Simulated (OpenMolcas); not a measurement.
**H2 (hydrogen): a chain of runs**

Aim: a single-point energy (HF/cc-pVTZ), then the vertical excitations (CASSCF(2,2)/cc-pVTZ), then the excited states (CASPT2(2,2)/cc-pVTZ) of H2 (hydrogen). 

The results are computed with OpenMolcas 26.06.

### 1 The molecule

H2: 2 atoms, total charge 0, spin state singlet. SMILES: `[H][H]`. The shape is that of a PBE0-D4/def2-TZVP optimisation.

Bond lengths: H1–H2 0.746 Å.

### 2 The energy at HF/cc-pVTZ (RICD fitting) (run 1)

The input, step1.input:

```
* H2 Hartree-Fock

&GATEWAY
  Coord
  2
  angstrom
  H        0.319300      -0.099200       0.165500
  H       -0.319300       0.099200      -0.165500
  Basis
  cc-pVTZ
  Group
  NoSym
  RICD

&SEWARD

&SCF
  PrOrbitals
  0
```

The run is started by

```
$ export MOLCAS_MEM=1860
$ pymolcas step1.input > step1.log
```

Output, cut to the lines that bear on the results:

```text
--- Start Module: gateway ---
[...]
--- Stop Module: gateway /rc=_RC_ALL_IS_WELL_ ---
--- Start Module: seward ---
[...]
      Basis functions           28
--- Stop Module: seward /rc=_RC_ALL_IS_WELL_ ---
--- Start Module: scf ---
[...]
       Convergence after   7 Iterations
[...]
::    Total SCF energy                                 -1.1328938117
[...]
      Total spin, S                                     0.0000000000
[...]
      Total electronic charge=    2.000000
      Total            charge=   -0.000000
[...]
      Dipole Moment (debye):
      Origin of the operator (angstrom)=   -0.0000    0.0000   -0.0000
                   X= -4.9577E-12               Y=  1.5394E-12               Z= -2.5682E-12           Total=  5.7917E-12
      Quadrupole Moment (debye*angstrom):
[...]
--- Stop Module: scf /rc=_RC_ALL_IS_WELL_ ---
[...]
```

Wall time 1.6 s (1 thread of Arm Neoverse V1, shared host); peak memory 0.08 GiB.

### 3 The excited states at CASSCF(2,2)/cc-pVTZ (RICD fitting, 3 states averaged) (run 2)

The input, step2.inp:

```
* H2 CASSCF

&GATEWAY
  Coord
  2
  angstrom
  H        0.319300      -0.099200       0.165500
  H       -0.319300       0.099200      -0.165500
  Basis=cc-pVTZ
  Group=NoSym
  RICD

&SEWARD

&RASSCF
  FileOrb=$CurrDir/step1.ScfOrb
  Spin=1
  Nactel=2 0 0
  Inactive=0
  Ras2=2
  CIRoot=3 3 1
  OrbListing=Nothing
  OrbAppear=Compact
```

The run is started by

```
$ export MOLCAS_MEM=1860
$ pymolcas step2.inp > step2.log
```

Output, cut to the lines that bear on the results:

```text
--- Start Module: gateway ---
[...]
--- Stop Module: gateway /rc=_RC_ALL_IS_WELL_ ---
--- Start Module: seward ---
[...]
      Basis functions           28
--- Stop Module: seward /rc=_RC_ALL_IS_WELL_ ---
--- Start Module: rasscf ---
[...]
      Number of active orbitals                  2
[...]
      Spin quantum number                      0.0
[...]
      Active orbitals                            2
[...]
      Number of CSFs                             3
[...]
      Number of root(s) required                 3
[...]
      Convergence after  9 iterations
[...]
      printout of CI-coefficients larger than  0.05 for root  1
      energy=      -1.131110
      conf/sym  11     Coeff  Weight
             1  20   0.46539 0.21659
             2  ud  -0.75287 0.56682
             3  02   0.46539 0.21659
[...]
      Natural orbitals and occupation numbers for root  1
      sym 1:   0.008970   1.991030
      Natural orbitals and occupation numbers for root  2
      sym 1:   1.000000   1.000000
      Natural orbitals and occupation numbers for root  3
      sym 1:   1.991030   0.008970
      ************************************************************************************************************************
      *                                                    Final results                                                     *
[...]
::    RASSCF root number  1 Total energy:     -1.13111019
::    RASSCF root number  2 Total energy:     -0.62596521
::    RASSCF root number  3 Total energy:     -0.06391234
[...]
      Total electronic charge=    2.000000
      Total            charge=   -0.000000
[...]
      Dipole Moment (debye):
      Origin of the operator (angstrom)=   -0.0000    0.0000   -0.0000
                   X=  8.1541E-10               Y= -2.5333E-10               Z=  4.2263E-10           Total=  9.5273E-10
      Quadrupole Moment (debye*angstrom):
[...]
--- Stop Module: rasscf /rc=_RC_ALL_IS_WELL_ ---
[...]
```

Wall time 2.2 s (1 thread of Arm Neoverse V1, shared host); peak memory 0.083 GiB.

The roots found:

```tsv
excited state	energy (eV)
1	13.746
2	29.040
```

### 4 The vertical excitations at CASPT2(2,2)/cc-pVTZ (RICD fitting, ipea shift 0.25 Eh, pt2 variant MS, 3 states averaged) (run 3)

The input, step3.inp:

```
&gateway
  coord
  2
  angstrom
  H        0.319300      -0.099200       0.165500
  H       -0.319300       0.099200      -0.165500
  basis = cc-pVTZ
  group = NoSym
  ricd

&seward

&rasscf
  fileorb = $CurrDir/step2.RasOrb
  spin = 1
  nactel = 2 0 0
  inactive = 0
  ras2 = 2
  ciroot = 3 3 1
  orblisting = Nothing
  orbappear = Compact

&caspt2
  multistate = all
  imaginary = 0.2

&rassi
  nrofjobiphs = 1 all
  iphnames
  JOBMIX
  ejob
```

The run is started by

```
$ export MOLCAS_MEM=1860
$ pymolcas step3.inp > step3.log
```

Output, cut to the lines that bear on the results:

```text
--- Start Module: gateway ---
[...]
--- Stop Module: gateway /rc=_RC_ALL_IS_WELL_ ---
[...]
      Basis functions           28
[...]
      Number of active orbitals                  2
[...]
      Spin quantum number                      0.0
[...]
      Active orbitals                            2
[...]
      Number of CSFs                             3
[...]
      Number of root(s) required                 3
[...]
      Convergence after  4 iterations
[...]
      printout of CI-coefficients larger than  0.05 for root  1
      energy=      -1.131110
      conf/sym  11     Coeff  Weight
             1  20   0.93284 0.87019
             2  ud  -0.36029 0.12981
[...]
      Natural orbitals and occupation numbers for root  1
      sym 1:   1.991030   0.008970
      Natural orbitals and occupation numbers for root  2
      sym 1:   1.000000   1.000000
      Natural orbitals and occupation numbers for root  3
      sym 1:   0.008970   1.991030
      ************************************************************************************************************************
      *                                                    Final results                                                     *
[...]
::    RASSCF root number  1 Total energy:     -1.13111014
::    RASSCF root number  2 Total energy:     -0.62596524
[...]
      Total electronic charge=    2.000000
      Total            charge=   -0.000000
[...]
      Dipole Moment (debye):
      Origin of the operator (angstrom)=   -0.0000    0.0000   -0.0000
                   X=  3.2111E-10               Y= -9.9772E-11               Z=  1.6645E-10           Total=  3.7520E-10
      Quadrupole Moment (debye*angstrom):
[...]
--- Start Module: caspt2 ---
[...]
::    MS-CASPT2 Root  3     Total energy:     -0.09538785
[...]
--- Stop Module: caspt2 /rc=_RC_ALL_IS_WELL_ ---
--- Start Module: rassi ---
[...]
::    RASSI State    1     Total energy:      -1.16414170919381
::    RASSI State    2     Total energy:      -0.66998060284846
::    RASSI State    3     Total energy:      -0.09538784624258
[...]
  SPIN-FREE ENERGIES:
  (Shifted by EMIN (a.u.) =         -1.1641417092)
 SF State       Relative EMIN(au)   Rel lowest level(eV)    D:o, cm**(-1)
     1             0.0000000000        0.0000000000              0.0000
     2             0.4941611063       13.4468087325         108455.8266
     3             1.0687538630       29.0822741667         234564.3601
[...]
--- Stop Module: rassi /rc=_RC_ALL_IS_WELL_ ---
[...]
```

It took 2.4 s on 1 thread of Arm Neoverse V1, shared host; peak memory 0.083 GiB.

The roots found:

```tsv
excited state	energy (eV)	strength
1	13.447	0.4673
2	29.082	0.0000
```

### 5 Results

| quantity | value |
| --- | --- |
| run 1, HF/cc-pVTZ: total energy | -1.13289 Eh |
| run 1, HF/cc-pVTZ: dipole moment | 0.00 D |
| run 1, HF/cc-pVTZ: HOMO energy | -16.13 eV |
| run 1, HF/cc-pVTZ: LUMO energy | 4.53 eV |
| run 1, HF/cc-pVTZ: HOMO–LUMO gap | 20.66 eV |
| run 2, CASSCF(2,2)/cc-pVTZ: energy of the lowest of 3 roots | -1.13111 Eh |
| run 2, CASSCF(2,2)/cc-pVTZ: dipole moment (CASSCF density) | 0.00 D |
| run 2, CASSCF(2,2)/cc-pVTZ: lowest excitation energy within this active space | 13.75 eV |
| run 3, CASPT2(2,2)/cc-pVTZ: energy of the lowest of 3 roots | -1.16414 Eh |
| run 3, CASPT2(2,2)/cc-pVTZ: dipole moment (CASSCF density) | 0.00 D |
| run 3, CASPT2(2,2)/cc-pVTZ: lowest excitation energy within this active space | 13.45 eV |

What this shows: The basis has no diffuse functions, so Rydberg states are missing or pushed up, and the true lowest state may lie lower. The brightest of the 2 transitions from the ground state lies at 13.45 eV (92 nm, f = 0.467).
